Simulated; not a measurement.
# CmPd3: the cost of one run

Computed with an electronic-structure code (DFT PBE+U (U_eff = 2 eV on Cm 5f), scalar-relativistic, plane waves, PAW, unless a step's input says otherwise).

1 further run of the same task is left out (it didn't finish).

### Step 1. The structure to begin with

Symmetry: Pm-3m, No. 221, cubic system. Conventional cell: a = 4.282 Å, b = 4.282 Å, c = 4.282 Å, α = 90.00°, β = 90.00°, γ = 90.00°. Cm (site symmetry m-3m) is surrounded by 12 Pd at 3.03 Å. Pd (site symmetry 4/mmm) has 4 Cm at 3.03 Å and 8 Pd at 3.03 Å as nearest neighbours.

Structure file:

```
Cm Pd
1.0
     4.28235    0.00000    0.00000
     0.00000    4.28235    0.00000
     0.00000    0.00000    4.28235
Cm Pd
1 3
Direct
  0.00000 0.00000 0.00000
  0.00000 0.50000 0.50000
  0.50000 0.50000 0.00000
  0.50000 0.00000 0.50000
```

Starting moments: Cm 7.00 μB.

### Step 2. A coarse mesh, to find the state of the open shells

Contents of input.yaml:

```yaml
crystal:
  lattice:
    - [4.2823530482, 0.0, 0.0]
    - [0.0, 4.2823530482, 0.0]
    - [0.0, 0.0, 4.2823530482]
  atoms:
    - { symbol: Cm, position: [0.0, 0.0, 0.0], spin: 7.0 }
    - { symbol: Pd, position: [0.0, 0.5, 0.5] }
    - { symbol: Pd, position: [0.5, 0.5, 0.0] }
    - { symbol: Pd, position: [0.5, 0.0, 0.5] }
basis:
  ecutwfc: 420
  ecutrho_ratio: 4
kpoints:
  mp_grid: { grid: [3, 3, 3] }
hamiltonian:
  xc: pbe
  hubbard: { sites: [{ species: Cm, l: f, u_eff: 2.0 }] }
scf:
  occupations: { method: gaussian, width: 0.05 }
output:
  forces: true
  stress: true
  eigenvalues: true
  populations: true
  hubbard: { sites: [{ species: Cm, l: f }] }
magnetization:
  spin_polarized: true
```

Run with:

```sh
dft run input.yaml --threads 4 --pin off --max-ram 8192MiB --backend cpu --events-out ev --progress --plain --runs-dir out
```

What time and memory should one allow on 4 threads of Arm Neoverse N1, shared host?

About 3.3 s, with a peak of 0.42 GiB.
